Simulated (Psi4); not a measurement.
**Si2H4F2 (SMILES F[SiH2][SiH2]F) at wB97X-V/6-31G(d) (spherical functions)**

Aim: the vertical singlet–triplet gap of Si2H4F2 at wB97X-V/6-31G* (spherical functions), from 2 runs. 

The results are computed with Psi4 1.11.

1 further run of the same task is left out (set aside as unsound or not needed).

**1. The molecule**

Si2H4F2: 8 atoms, total charge 0, spin state singlet. As SMILES, `F[SiH2][SiH2]F`. Geometry: relaxed at PBE0-D4/def2-TZVP. This is one conformer, not always the lowest.

Bond lengths: F1–Si2 1.605 Å, Si2–Si3 2.350 Å, Si3–F4 1.605 Å, Si2–H5 1.485 Å, Si2–H6 1.487 Å, Si3–H7 1.487 Å, Si3–H8 1.485 Å. Some angles: F1–Si2–Si3 110.4°, Si2–Si3–F4 110.4°, F1–Si2–H5 108.0°, F1–Si2–H6 108.1°, Si3–Si2–H5 111.7°, Si3–Si2–H6 109.2°, Si2–Si3–H7 109.2°, Si2–Si3–H8 111.7°, F4–Si3–H7 108.1°, F4–Si3–H8 108.0°.

**2. A single-point energy at wB97X-V/6-31G(d) (spherical functions)**

The input, f2h4si2.json:

```json
{
 "schema_name": "qcschema_input",
 "schema_version": 1,
 "molecule": {
  "schema_name": "qcschema_molecule",
  "schema_version": 2,
  "symbols": ["F", "Si", "Si", "F", "H", "H", "H", "H"],
  "geometry": [-3.65624211, 2.27863176, -0.51872982, -0.67614401, 2.13180004, 0.0234326, 0.67765579, -2.09684011, 0.08333692, 0.53101304, -3.29190291, -2.70004069, 0.64269585, 3.61731375, -1.95964599, -0.18859467, 3.29511544, 2.53525657, 3.35388593, -2.19964121, 0.93617032, -0.90158833, -3.66965916, 1.78919269],
  "molecular_charge": 0,
  "molecular_multiplicity": 1,
  "fix_symmetry": "c1"
 },
 "driver": "energy",
 "model": {
  "method": "wb97x-v",
  "basis": "6-31G*"
 },
 "keywords": {
  "puream": true,
  "e_convergence": 1e-09,
  "d_convergence": 1e-08,
  "scf_type": "pk",
  "dft_radial_points": 99,
  "dft_spherical_points": 590
 }
}
```

Started as:

```console
$ psi4 --qcschema f2h4si2.json -n 1 --memory 2200MB
```

stdout (excerpt; [...] marks lines left out):

```text
[...]
  Running in c1 symmetry.
[...]
  Nuclear repulsion =  221.605032025805230
[...]
  Multiplicity = 1
[...]
  Nalpha       = 25
  Nbeta        = 25
[...]
    Number of basis functions: 72
[...]
   @RKS iter   1:  -780.88840151475335   -8.04800e-01   6.29009e-03 ADIIS/DIIS
[...]
   @RKS iter  11:  -780.96635890310574   -1.93268e-12   2.64451e-09 DIIS
[...]
    Orbital Energies [Eh]
    ---------------------
    Doubly Occupied:
       1A    -66.171093     2A    -66.171071     3A    -24.759023
       4A    -24.759006     5A     -5.423832     6A     -5.423800
       7A     -3.775681     8A     -3.775622     9A     -3.772216
      10A     -3.772209    11A     -3.772093    12A     -3.771648
      13A     -1.305374    14A     -1.304664    15A     -0.706047
      16A     -0.654385    17A     -0.566298    18A     -0.561062
      19A     -0.557273    20A     -0.550313    21A     -0.549225
      22A     -0.523318    23A     -0.451648    24A     -0.446923
      25A     -0.387878
[...]
  @RKS Final Energy:  -780.96635890310574
   => Energetics <=
    Nuclear Repulsion Energy =            221.6050320258052295
    One-Electron Energy =               -1525.2726599093693949
    Two-Electron Energy =                 569.8426046408802677
    DFT Exchange-Correlation Energy =     -47.3488399018506385
    Empirical Dispersion Energy =           0.0000000000000000
    VV10 Nonlocal Energy =                  0.2075042414287209
    Total Energy =                       -780.9663589031057427
[...]
 Multipole Moments:
 ------------------------------------------------------------------------------------
     Multipole            Electronic (a.u.)      Nuclear  (a.u.)        Total (a.u.)
 ------------------------------------------------------------------------------------
 L = 1.  Multiply by 2.5417464519 to convert [e a0] to [Debye]
 Dipole X            :         -3.1075924            3.5828033            0.4752109
 Dipole Y            :         -1.0416802            1.2010570            0.1593768
 Dipole Z            :         -3.3047286            3.8103377            0.5056091
 Magnitude           :                                                    0.7119458
[...]
```

The result, in JSON:

```text
{
 "driver": "energy",
 "model": {
  "method": "wb97x-v",
  "basis": "6-31G*"
 },
 "success": true,
 "return_result": -780.9663589031057,
 "properties": {
  "calcinfo_nbasis": 72,
  "calcinfo_nmo": 72,
  "calcinfo_nalpha": 25,
  "calcinfo_nbeta": 25,
  "calcinfo_natom": 8,
  "nuclear_repulsion_energy": 221.60503202580523,
  "return_energy": -780.9663589031057,
  "scf_one_electron_energy": -1525.2726599093694,
  "scf_two_electron_energy": 569.8426046408803,
  "scf_vv10_energy": 0.20750424142872093,
  "scf_xc_energy": -47.34883990185064,
  "scf_dipole_moment": [0.47521087882505464, 0.15937679289550344, 0.5056090787207004],
  "scf_total_energy": -780.9663589031057,
  "scf_iterations": 11
 }
}
```

It took 92 s on 1 thread of Intel Xeon Platinum 8488C (Sapphire Rapids), shared host; peak memory 1 GiB.

**3. The triplet at the same level**

The input, run_ase.py:

```python
import numpy as np
from ase.calculators.psi4 import Psi4
from ase import Atoms

atoms = Atoms(['F', 'Si', 'Si', 'F', 'H', 'H', 'H', 'H'], positions=[
    [-1.934800, 1.205800, -0.274500],
    [-0.357800, 1.128100, 0.012400],
    [0.358600, -1.109600, 0.044100],
    [0.281000, -1.742000, -1.428800],
    [0.340100, 1.914200, -1.037000],
    [-0.099800, 1.743700, 1.341600],
    [1.774800, -1.164000, 0.495400],
    [-0.477100, -1.941900, 0.946800],
])
calc = Psi4(atoms=atoms, method='wb97x-v', basis='6-31G*', memory='2200MB', num_threads=1, charge=0, multiplicity=3, label='psi4-calc', reference='uks')
calc.psi4.set_options({'puream': True, 'e_convergence': 1e-09, 'd_convergence': 1e-08, 'scf_type': 'pk', 'dft_radial_points': 99, 'dft_spherical_points': 590, 'maxiter': 100})
atoms.calc = calc

print(f'energy: {atoms.get_potential_energy():.6f} eV')
```

Started as:

```console
$ python run_ase.py
```

psi4-calc.dat (excerpt; [...] marks lines left out):

```text
[...]
  Running in c1 symmetry.
[...]
  Nuclear repulsion =  221.605031983874795
[...]
  Multiplicity = 3
[...]
  Nalpha       = 26
  Nbeta        = 24
[...]
    Number of basis functions: 72
[...]
   @UKS iter   1:  -780.66153417676833   -5.77933e-01   6.19461e-03 ADIIS/DIIS
[...]
   @UKS iter  14:  -780.74406430044951   -8.75389e-12   8.87408e-09 DIIS
[...]
   @S^2 Observed:                2.003066113E+00
[...]
    Orbital Energies [Eh]
    ---------------------
    Alpha Occupied:
       1A    -66.207770     2A    -66.207743     3A    -24.777758
       4A    -24.777736     5A     -5.456740     6A     -5.456692
       7A     -3.811112     8A     -3.810548     9A     -3.806308
      10A     -3.806293    11A     -3.803359    12A     -3.803344
      13A     -1.323204    14A     -1.322477    15A     -0.746840
      16A     -0.674876    17A     -0.591918    18A     -0.582471
      19A     -0.582463    20A     -0.569218    21A     -0.565417
      22A     -0.543049    23A     -0.473266    24A     -0.468562
      25A     -0.441779    26A     -0.171163
    Alpha Virtual:
[...]
  @UKS Final Energy:  -780.74406430044951
   => Energetics <=
    Nuclear Repulsion Energy =            221.6050319838747953
    One-Electron Energy =               -1523.9970383680401937
    Two-Electron Energy =                 568.7168321529618424
    DFT Exchange-Correlation Energy =     -47.2754457149005489
    Empirical Dispersion Energy =           0.0000000000000000
    VV10 Nonlocal Energy =                  0.2065556456545832
    Total Energy =                       -780.7440643004495087
[...]
 Multipole Moments:
 ------------------------------------------------------------------------------------
     Multipole            Electronic (a.u.)      Nuclear  (a.u.)        Total (a.u.)
 ------------------------------------------------------------------------------------
 L = 1.  Multiply by 2.5417464519 to convert [e a0] to [Debye]
 Dipole X            :         -3.0302475            3.5828033            0.5525558
 Dipole Y            :         -1.0156195            1.2010570            0.1854376
 Dipole Z            :         -3.2224923            3.8103377            0.5878454
 Magnitude           :                                                    0.8278086
[...]
```

Standard output:

```text
energy: -21245.128120 eV
```

Run time: 2 min. Hardware: 1 thread of Intel Xeon Platinum 8488C (Sapphire Rapids), shared host; peak memory 1 GiB.

**4. What came out**

Level: wB97X-V/6-31G* (spherical functions).

| quantity | value |
| --- | --- |
| singlet: total energy | -780.96636 Eh |
| singlet: dipole moment | 1.81 D |
| singlet: HOMO energy | -10.55 eV |
| singlet: LUMO energy | 1.56 eV |
| singlet: HOMO–LUMO gap | 12.11 eV |
| triplet: total energy | -780.74406 Eh |
| triplet: dipole moment | 2.10 D |
| triplet: HOMO energy (highest over α and β) | -4.66 eV |
| triplet: LUMO energy (lowest over α and β) | -4.47 eV |
| triplet: ⟨S²⟩ | 2.003 |
| vertical energy of the triplet above the singlet | 6.049 eV |

In words: At this shape the triplet lies 6.05 eV (584 kJ/mol) above the singlet.
